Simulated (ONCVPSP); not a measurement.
# Sn: generating and testing an ONCV potential

Task: generate the file, and judge it by its errors in other configurations, its logarithmic derivatives, its ghosts and its cutoff.

Program: ONCVPSP 4.0.1. Reference atom: PBE, scalar-relativistic, spherical and spin-unpolarised. All values are calculated.

### 1 Settings

Typed settings, in words:

```json
{
 "element": "tin (Sn, Z = 50)",
 "type": "optimised norm-conserving Vanderbilt (ONCV)",
 "frozen core": "[Kr]",
 "valence charge": "14",
 "reference configuration": "4d10 5s2 5p2",
 "partial waves": "5s: rc 2.05 bohr, ncon 4, nbas 8, qcut 3.2 1/bohr, 1 projector; 5p: rc 2.40 bohr, ncon 4, nbas 8, qcut 3.9 1/bohr, 1 projector; 4d: rc 1.00 bohr, ncon 5, nbas 8, qcut 8.8 1/bohr, 1 projector",
 "local potential": "polynomial inside 0.75 bohr (lpopt 3, dvloc0 0 Ha)",
 "core correction": "Teter function, fcfact 4.5, rcfact 1.55"
}
```

An earlier all-electron run gives the scale for the radii.

All-electron outer shells of the reference configuration (PBE, scalar-relativistic, ld1.x):

```
shell  level (eV)  outermost node (bohr)  outermost maximum (bohr)
   4s     -133.93                   0.40                      0.74
   4p      -89.70                   0.41                      0.79
   4d      -25.84                   0.39                      0.88
   5s      -10.55                   0.98                      2.01
   5p       -3.69                   1.09                      2.55
```

### 2 Generation

Contents of Sn.dat:

```
# ATOM AND REFERENCE CONFIGURATION
# atsym  z   nc   nv     iexc    psfile
  Sn 50.00    8    3        4      upf
#
#   n    l    f
    1    0    2.00
    2    0    2.00
    2    1    6.00
    3    0    2.00
    3    1    6.00
    3    2   10.00
    4    0    2.00
    4    1    6.00
    4    2   10.00
    5    0    2.00
    5    1    2.00
#
# PSEUDOPOTENTIAL AND OPTIMIZATION
# lmax
    2
#
#   l,   rc,      ep,       ncon, nbas, qcut
    0    2.05    0.00    4    8    3.20
    1    2.40    0.00    4    8    3.90
    2    1.00    0.00    5    8    8.80
#
# LOCAL POTENTIAL
# lloc, lpopt,  rc(5),   dvloc0
    4    3    0.75    0.00
#
# VANDERBILT-KLEINMAN-BYLANDER PROJECTORs
# l, nproj, debl
    0    1    3.00
    1    1    1.60
    2    1    3.70
#
# MODEL CORE CHARGE
# icmod, fcfact, rcfact
    3    4.50    1.55
#
# LOG DERIVATIVE ANALYSIS
# epsh1, epsh2, depsh
   -2.00    5.00    0.02
#
# OUTPUT GRID
# rlmax, drl
    6.00    0.01
#
# TEST CONFIGURATIONS
# ncnf
    4
# nvcnf
#   n    l    f
    3
    4    2   10.00
    5    0    2.00
    5    1    1.00
#
    3
    4    2   10.00
    5    0    2.00
    5    1    0.00
#
    3
    4    2   10.00
    5    0    1.00
    5    1    0.00
#
    3
    4    2    9.00
    5    0    2.00
    5    1    3.00
#
```

Run with:

```sh
$ oncvpsp.x < Sn.dat > Sn.out
```

Output in Sn.out (without the consistency checks and plot data):

```text
ONCVPSP  (Optimized Norm-Conservinng Vanderbilt PSeudopotential)
scalar-relativistic version 4.0.1

#   n    l    f        energy (Ha)
    1    0    2.00    -1.0662547E+03
    2    0    2.00    -1.6096598E+02
    2    1    6.00    -1.4449653E+02
    3    0    2.00    -3.1062333E+01
    3    1    6.00    -2.5680795E+01
    3    2   10.00    -1.7397997E+01
    4    0    2.00    -4.9218508E+00
    4    1    6.00    -3.2964217E+00
    4    2   10.00    -9.4956597E-01
    5    0    2.00    -3.8767815E-01
    5    1    2.00    -1.3576403E-01

Reference configufation results
  iterations    25
  all-electron total energy (Ha)   -6.17720227D+03

Begin loop to  construct optimized pseudo wave functions
and semi-local pseudopoentials for all angular momenta

Calculating optimized projector #   1

 for l=   0

    Fraction of norm inside rc  0.382215
    Optimizing pswf for qcut=   3.20 a_B^-1,  ecut=   5.12 Ha
    Residual kinetic energy error=  2.59D-03 Ha

    Energy error per electron        Cutoff
         Ha          eV             Ha
         0.01000     0.27211        3.89
         0.00100     0.02721        8.91
         0.00010     0.00272       34.87
         0.00001     0.00027       42.12

Calculating optimized projector #   1

 for l=   1

    Fraction of norm inside rc  0.279232
    Optimizing pswf for qcut=   3.91 a_B^-1,  ecut=   7.63 Ha
    Residual kinetic energy error=  5.35D-05 Ha

    Energy error per electron        Cutoff
         Ha          eV             Ha
         0.01000     0.27211        1.55
         0.00100     0.02721        5.17
         0.00010     0.00272        7.16
         0.00001     0.00027       19.42

Calculating optimized projector #   1

 for l=   2

    Fraction of norm inside rc  0.473132
    Optimizing pswf for qcut=   8.82 a_B^-1,  ecut=  38.86 Ha
    Residual kinetic energy error=  5.30D-03 Ha

    Energy error per electron        Cutoff
         Ha          eV             Ha
         0.01000     0.27211       35.86
         0.00100     0.02721       54.92
         0.00010     0.00272      185.51
         0.00001     0.00027      221.85

Construct Vanderbilt / Kleinmman-Bylander projectors

Model core correction analysis
  based on d2Exc/dn_idn_j

d2excae - all-electron derivatives

   -2.243287D-02   -6.464455D-03   -2.778166D-03
   -6.464000D-03   -2.582031D-02   -2.049518D-02
   -2.777884D-03   -2.049358D-02   -2.344437D-02

d2excps - pseudofunction derivatives with no core correction

   -3.544695D-02   -7.547790D-03   -3.063265D-03
   -7.547204D-03   -2.666554D-02   -2.093636D-02
   -3.062975D-03   -2.093501D-02   -2.364315D-02

rms 2nd derivative error    4.384556E-03

rmatch, rhocmatch    0.9111   13.1206

Teter function model core charge with specified parameters

d2excps - pseudofunction derivatives with core correction

   -2.156510D-02   -6.561738D-03   -2.804545D-03
   -6.561449D-03   -2.551388D-02   -2.044475D-02
   -2.804294D-03   -2.044289D-02   -2.341357D-02

rms 2nd derivative error    3.115102E-04

Pseudoatom total energy  -69.002732

Diagnostic tests using Vanderbilt-Kleinman-Bylander pseudopotentials
  1 or more projectors used as specified by nproj input data

   l    rcore       rmatch      e in        delta e   norm test  slope test

   0   2.0552780   2.1176807  -0.3876781  -0.0000017   0.9999998   1.0000250

   1   2.4011433   2.4740472  -0.1357640   0.0000000   1.0000012   0.9999796

   2   1.0025658   1.0330059  -0.9495660   0.0000140   1.0000082   1.0000395

 Testing for bound ghosts
   n   l    E NL Schr. Eq   E Basis Diag.   E Cutoff

       0                      -15.899420     44.20  WARNING - GHOST(-)
   1   0       -0.387680       -0.385309     44.20

       1                       -7.561819     38.25  WARNING - GHOST(-)
   2   1       -0.135764       -0.129272     38.25

   3   2       -0.949552       -0.937430    256.09

 Testing for highly-localized positive-energy ghosts
       l    <radius>/rc     E Basis Diag.   E Cutoff

Test configuration 0

   n   l     f        eae           eps        diff
   1   0  2.0000-1066.25467375
   2   0  2.0000 -160.96597558
   2   1  6.0000 -144.49652697
   3   0  2.0000  -31.06233310
   3   1  6.0000  -25.68079503
   3   2 10.0000  -17.39799707
   4   0  2.0000   -4.92185075
   4   1  6.0000   -3.29642165
   4   2 10.0000   -0.94956597   -0.94955201    1.40D-05
   5   0  2.0000   -0.38767815   -0.38767985   -1.71D-06
   5   1  2.0000   -0.13576403   -0.13576400    2.38D-08

    Total energies and differences
      AE_ref= -6.17720227D+03  AE_tst= -6.17720227D+03  dif=  0.00D+00
      PS_ref= -6.90027322D+01  PS_tst= -6.90027322D+01  dif=  4.26D-14
      PSP excitation error= -4.26D-14

Test configuration 1

   n   l     f        eae           eps        diff
   1   0  2.0000-1066.55068153
   2   0  2.0000 -161.26053810
   2   1  6.0000 -144.79125816
   3   0  2.0000  -31.35649982
   3   1  6.0000  -25.97497354
   3   2 10.0000  -17.69213282
   4   0  2.0000   -5.21546190
   4   1  6.0000   -3.59004514
   4   2 10.0000   -1.24234697   -1.23949858    2.85D-03
   5   0  2.0000   -0.65457098   -0.65423905    3.32D-04
   5   1  1.0000   -0.37688501   -0.37672475    1.60D-04

    Total energies and differences
      AE_ref= -6.17720227D+03  AE_tst= -6.17694963D+03  dif=  2.53D-01
      PS_ref= -6.90027322D+01  PS_tst= -6.87501021D+01  dif=  2.53D-01
      PSP excitation error=  1.22D-05

Test configuration 2

   n   l     f        eae           eps        diff
   1   0  2.0000-1066.90399174
   2   0  2.0000 -161.61071842
   2   1  6.0000 -145.14177741
   3   0  2.0000  -31.70583312
   3   1  6.0000  -26.32432809
   3   2 10.0000  -18.04140377
   4   0  2.0000   -5.56333951
   4   1  6.0000   -3.93780369
   4   2 10.0000   -1.58788824   -1.58020517    7.68D-03
   5   0  2.0000   -0.95884427   -0.95821559    6.29D-04

    Total energies and differences
      AE_ref= -6.17720227D+03  AE_tst= -6.17643687D+03  dif=  7.65D-01
      PS_ref= -6.90027322D+01  PS_tst= -6.82374648D+01  dif=  7.65D-01
      PSP excitation error=  1.37D-04

Test configuration 3

psatom: WARNING lschvkbb convergence error n,l,iter=   1   0  37
ea(ii),et,emin,emax -9.760992E-01 -9.979744E-01 -9.979744E-01 -9.979744E-01
run_config: WARNING for fully non-local PS atom, stg. 1
 WARNING no output for configuration 4

Test configuration 4

psatom: WARNING lschvkbb convergence error n,l,iter=   1   0  24
ea(ii),et,emin,emax -4.176468E-01 -4.214449E-01 -4.214449E-01 -4.214449E-01
run_config: WARNING for fully non-local PS atom, stg. 1
 WARNING no output for configuration 5
```

Wall time 5.3 s (1 thread, shared host).

All-electron and pseudo partial waves u(r) = r·R(r), from the program's wave files:

```tsv
r (bohr)	5p AE	5p PS
0.120	-0.0199	0.0018
0.240	0.1597	0.0072
0.360	0.0528	0.0165
0.480	-0.1248	0.0303
0.600	-0.2339	0.0493
0.720	-0.2520	0.0743
0.840	-0.2017	0.1057
0.960	-0.1125	0.1435
1.080	-0.0073	0.1867
1.200	0.0992	0.2341
1.320	0.1986	0.2844
1.440	0.2871	0.3359
1.560	0.3631	0.3871
1.680	0.4266	0.4361
1.800	0.4783	0.4809
1.920	0.5193	0.5194
2.040	0.5507	0.5505
2.160	0.5737	0.5736
2.280	0.5894	0.5894
2.400	0.5988	0.5988
2.520	0.6027	0.6027
2.640	0.6020	0.6020
2.760	0.5975	0.5975
2.880	0.5897	0.5897
3.000	0.5793	0.5793
3.120	0.5667	0.5667
```

Densities times 4π (e/bohr³); a dash where the program caps the true core:

```tsv
r (bohr)	pseudo valence	true core	model core
0.120	0.1795	–	57.71
0.360	6.775	–	48.02
0.600	18.05	41.26	33.02
0.840	15.19	17.53	18.49
1.080	8.249	5.931	8.199
1.320	3.938	1.651	2.743
1.560	1.961	0.4257	0.6273
1.800	1.093	0.1067	0.07619
2.040	0.6735	0.02664	0.001319
2.280	0.4425	0.006678	0.001085
2.520	0.3013	0.001684	0.0006812
2.760	0.2091	0.0004286	1.961e-05
3.000	0.1464	0.0001098	4.579e-05
```

### 3 The configuration tests of the same run

2 tests gave no usable energy difference (4d10 5s1 5p0; 4d9 5s2 5p3).

Energies count from the reference configuration 4d10 5s2 5p2; the error is all-electron less pseudo.

| valence configuration | charge | ΔE all-electron (eV) | error AE − PS (meV) |
| --- | --- | --- | --- |
| 4d10 5s2 5p1 | +1 | 6.875 | +0.3 |
| 4d10 5s2 5p0 | +2 | 20.828 | +3.7 |

### 4 Logarithmic derivatives

Taken from the files of the generation run. The phase is arctan(r·R′/R) of the radial function R, unwrapped, with energies in Ha. A pole is an energy at which the radial function vanishes at the test radius. The pseudo phase is shifted by a multiple of π to meet the all-electron one at the reference energy. Levels narrower than the energy grid can be missing from the poles. The last column is the largest difference on the grid between −0.5 and +0.5 Ha.

| channel | radius (bohr) | reference (Ha) | poles AE | poles PS | window around the reference with phases within 0.05 rad (Ha) | largest difference near zero (rad) |
| --- | --- | --- | --- | --- | --- | --- |
| s | 2.08 | -0.39 | 1.50 | 0.22, 1.87 | below 0.1 | 2.952 |
| p | 2.43 | -0.14 | 1.26 | 1.08, 3.55 | below 1.2 | 0.008 |
| d | 1.01 | -0.95 | 4.38 | 4.12 | the whole range | 0.002 |

Phases (rad) along the scan:

```tsv
E (Ha)	s AE	s PS	p AE	p PS
-1.98	1.109	1.092	1.271	1.265
-1.62	0.979	0.956	1.215	1.208
-1.26	0.726	0.694	1.122	1.115
-0.90	0.174	0.143	0.938	0.928
-0.54	-0.610	-0.614	0.454	0.444
-0.18	-1.073	-1.080	-0.581	-0.581
0.18	-1.289	-1.422	-1.165	-1.169
0.54	-1.408	-4.469	-1.383	-1.396
0.90	-1.484	-4.576	-1.495	-1.520
1.26	-1.540	-4.638	-1.570	-1.621
1.62	-1.586	-4.685	-1.633	-1.758
1.98	-1.628	-4.724	-1.698	-2.244
2.34	-1.670	-4.760	-1.785	-4.206
2.70	-1.717	-4.796	-1.939	-4.537
3.06	-1.778	-4.836	-2.357	-4.637
3.42	-1.867	-4.886	-3.589	-4.696
3.78	-2.022	-4.956	-4.249	-4.741
4.14	-2.371	-5.071	-4.449	-4.786
4.50	-3.216	-5.309	-4.541	-4.840
4.86	-3.987	-5.952	-4.596	-4.920
```

### 5 Plane-wave cutoff and ghosts

From the same output: the cutoffs (Ha) at which the residual kinetic energy of the hardest occupied pseudo-wave falls to 1 and 0.1 mHa per electron are 55 Ha and 186 Ha.

The program's own ghost test: GHOST(-) flagged for s at -432.6 eV, p at -205.8 eV; no localised positive-energy state flagged.

Cutoff (Ha) at which the first wave of each channel reaches a given error (Ha per electron):

```tsv
error	s	p	d
1.0e-02	3.9	1.5	35.9
3.2e-03	5.1	3.8	41.5
1.0e-03	8.9	5.2	54.9
3.2e-04	20.3	6.2	146.1
1.0e-04	34.9	7.2	185.5
3.2e-05	39.1	9.5	206.3
1.0e-05	42.1	19.4	221.8
```

### 6 What came out

| quantity | value |
| --- | --- |
| cutoffs for 1 and 0.1 mHa per electron, occupied waves | 55 Ha and 186 Ha |
| bound ghosts | s at -432.65 eV, p at -205.77 eV |
| GHOST(+) flags | none at low energy |
| largest test error (AE − PS) | +3.7 meV, for 4d10 5s2 5p0 (2 tests unsolved) |
| largest phase difference near zero energy, channels read | 2.952 rad |
| rms error of d²Exc/dn², without and with the model core | 4.38 and 0.31 mHa |

**Reading.** It has a bound ghost (s, p), a state that the atom doesn't have, and that rules the file out. By total energies transferability is very good where solved: the largest error is 3.7 meV on 20.8 eV, for 4d10 5s2 5p0. Atomic tests can pass in spite of a ghost, since they solve only for the levels asked. Of the tests 2 gave no usable energy difference, which is a warning in itself. The potential is hard: the looser tolerance needs 55 Ha. The tighter tolerance needs 186 Ha, and converged work needs a cutoff nearer that. At the looser tolerance the 4d wave is the slowest; 5s needs 9 Ha. Of the channels read, s scatters worst near zero energy, by up to 2.95 rad. A step near π is an extra or missing state, not a misfit of shape. The pseudo curves have a pole with no partner nearby in the atom's: s at 0.22 Ha. At positive energy that is a spurious or a displaced resonance.
